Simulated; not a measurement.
# GaH2O2F (SMILES [OH][Ga]([OH])[F]): r2SCAN0/6-31G(d) (spherical functions)

What is the electronic atomisation energy of GaH2O2F at r2SCAN0/6-31G* (spherical functions)? 

Program for the calculation: unnamed code.

62 further runs of the same task are left out: 62 set aside as unsound or not needed.

### Step 1. The system as given

The species is GaH2O2F (6 atoms), meant as a singlet with charge 0. SMILES: `[OH][Ga]([OH])[F]`. Geometry: relaxed at PBE0-D4/def2-TZVP. This is one conformer, not always the lowest.

Bond lengths: O1–Ga2 1.769 Å, Ga2–O3 1.762 Å, Ga2–F4 1.743 Å, O1–H5 0.960 Å, O3–H6 0.960 Å. Angles: O1–Ga2–O3 123.2°, O1–Ga2–F4 118.9°, O3–Ga2–F4 117.8°, Ga2–O1–H5 113.2°, Ga2–O3–H6 112.9°.

### Step 2. The energy at r2SCAN0/6-31G(d) (spherical functions)

Input file job.yaml:

```yaml
basis:
  gaussian: {orbitals: 6-31G_st_-spherical.json}
crystal:
  periodic: [false, false, false]
  atoms:
    - {symbol: O, position_ang: [-0.297200, 1.351000, -0.574800]}
    - {symbol: Ga, position_ang: [-0.068200, -0.342400, -0.117600]}
    - {symbol: O, position_ang: [0.794400, -0.842300, 1.335300]}
    - {symbol: F, position_ang: [-0.722600, -1.588800, -1.144800]}
    - {symbol: H, position_ang: [-0.788800, 1.459000, -1.392800]}
    - {symbol: H, position_ang: [1.124200, -0.100400, 1.848500]}
total_charge: 0
hamiltonian: {xc: {name: r2SCAN0}}
accuracy: high
output: {orbitals: {seedname: orbitals}}
```

The basis set 6-31G* is read from a file made from the Basis Set Exchange's data (not shown).

Run with:

```
$ dft run job.yaml --threads 1 --pin off --max-ram 3480MiB --events-out events.jsonl --progress --plain --runs-dir runs
```

Output:

```text
Warning: RAYON_NUM_THREADS=1 ignored (pool sized by the plan → 1); use --threads N
Functional definition: r2SCAN0
  name "r2SCAN0"
  parameter a = 0.25
  parameter k0 = 0.174
  parameter k1 = 0.065
  parameter a1 = 4.9479
  exchange = (1 - a)*r2scan_x(k0 = k0, k1 = k1, a1 = a1) + a*exact_x
  correlation = r2scan_c
1622 factors; integrals over basis functions are off by at most 4.1e-9 eV
mean field evaluation 1: about -59201.7352 eV, gradient 7.2e1 eV
mean field evaluation 2: about -59188.7543 eV, gradient 1.1e2 eV
mean field evaluation 4: about -59210.5073 eV, gradient 4.4e0 eV
mean field evaluation 8: about -59210.6626 eV, gradient 3.5e-1 eV
mean field evaluation 16: about -59210.6628 eV, gradient 3.1e-5 eV
mean field -59210.66279374 eV, -2175.9517232414 hartree, gradient 6.4e-8 eV, S^2 0.000000; 0 other end points of the search recorded, 0 dependent functions left out
reference -59210.66279477 eV, -2175.9517232791 hartree; 29, 29 occupied and 49, 49 virtual orbitals, 1622 factors
Total energy: -59210.66279477 eV, -2175.9517232791 hartree
```

Run time: 15 s. Hardware: 1 thread of Arm Neoverse V2, shared host; peak memory 0.3 GiB.

### Step 3. The F atom, same level

Input file input.yaml:

```yaml
crystal:
  periodic: [false, false, false]
  atoms:
    - {symbol: F, position_ang: [0.000000, 0.000000, 0.000000]}
basis:
  gaussian:
    orbitals: 6-31G_st_-spherical.json
magnetization:
  spin_polarized: true
  initial_magnetization: 1
hamiltonian:
  xc: {name: r2SCAN0}
accuracy: high
```

The basis set 6-31G* is read from a file made from the Basis Set Exchange's data (not shown).

Run the same way, it converges to -99.66913 Eh (log not shown).

### Step 4. The Ga atom, same level

Input file molecule.yaml:

```yaml
crystal:
  periodic: [false, false, false]
  atoms:
    - {symbol: Ga, position_ang: [0.000000, 0.000000, 0.000000]}
basis:
  gaussian: {orbitals: 6-31G_st_-spherical.json}
magnetization: {spin_polarized: true, initial_magnetization: 1}
hamiltonian: {xc: {name: r2SCAN0}}
accuracy: high
```

The basis set 6-31G* is read from a file made from the Basis Set Exchange's data (not shown).

Run the same way, it converges to -1924.48798 Eh (log not shown).

### Step 5. The H atom, same level

Input file input.yaml:

```yaml
basis:
  gaussian: {orbitals: "6-31G*"}
crystal:
  periodic: [false, false, false]
  atoms:
    - {symbol: H, position_ang: [0.000000, 0.000000, 0.000000]}
magnetization: {spin_polarized: true, initial_magnetization: 1}
hamiltonian: {xc: {name: r2SCAN0}}
accuracy: high
```

Run with:

```
$ dft run input.yaml --threads 1 --pin off --max-ram 3480MiB --events-out events.jsonl --progress --plain --runs-dir runs
```

Output:

```text
Warning: RAYON_NUM_THREADS=1 ignored (pool sized by the plan → 1); use --threads N
[... 8 set-up lines as earlier in the session ...]
3 factors; integrals over basis functions are off by at most 5.4e-10 eV
mean field evaluation 1: about -13.5555 eV, gradient 5.3e-1 eV
mean field evaluation 2: about -13.5581 eV, gradient 5.7e-2 eV
mean field evaluation 4: about -13.5574 eV, gradient 3.8e-5 eV
mean field evaluation 8: about -13.5574 eV, gradient 1.6e-10 eV
mean field -13.55742871 eV, -0.4982263157 hartree, gradient 2.4e-9 eV, S^2 0.750000; 0 other end points of the search recorded, 0 dependent functions left out
reference -13.55742908 eV, -0.4982263292 hartree; 1, 0 occupied and 1, 2 virtual orbitals, 3 factors
Total energy: -13.55742908 eV, -0.4982263292 hartree
```

It took 0.4 s on 1 thread of Arm Neoverse V2, shared host.

### Step 6. The O atom at the same level

Input file run.yaml:

```yaml
crystal:
  periodic: [false, false, false]
  atoms:
    - {symbol: O, position_ang: [0.000000, 0.000000, 0.000000]}
basis:
  gaussian: {orbitals: 6-31G_st_-spherical.json}
total_charge: 0
magnetization: {spin_polarized: true, initial_magnetization: 2}
hamiltonian: {xc: {name: r2SCAN0}}
accuracy: high
```

The basis set 6-31G* is read from a file made from the Basis Set Exchange's data (not shown).

Run the same way, it converges to -75.02167 Eh (log not shown).

### Step 7. Summary of results

Level: r2SCAN0/6-31G* (spherical functions).

| quantity | value |
| --- | --- |
| molecule: total energy | -2175.95172 Eh |
| molecule: HOMO energy | -9.37 eV |
| molecule: LUMO energy | -1.04 eV |
| molecule: HOMO–LUMO gap | 8.34 eV |
| F atom: total energy | -99.66913 Eh |
| F atom: ⟨S²⟩ | 0.752 |
| Ga atom: total energy | -1924.48798 Eh |
| Ga atom: ⟨S²⟩ | 0.755 |
| H atom: total energy | -0.49823 Eh |
| H atom: ⟨S²⟩ | 0.750 |
| O atom: total energy | -75.02167 Eh |
| O atom: ⟨S²⟩ | 2.004 |
| electronic atomisation energy | 20.540 eV |

Taking the molecule apart into free atoms costs 20.54 eV (1982 kJ/mol), before zero-point energy and without spin-orbit coupling.
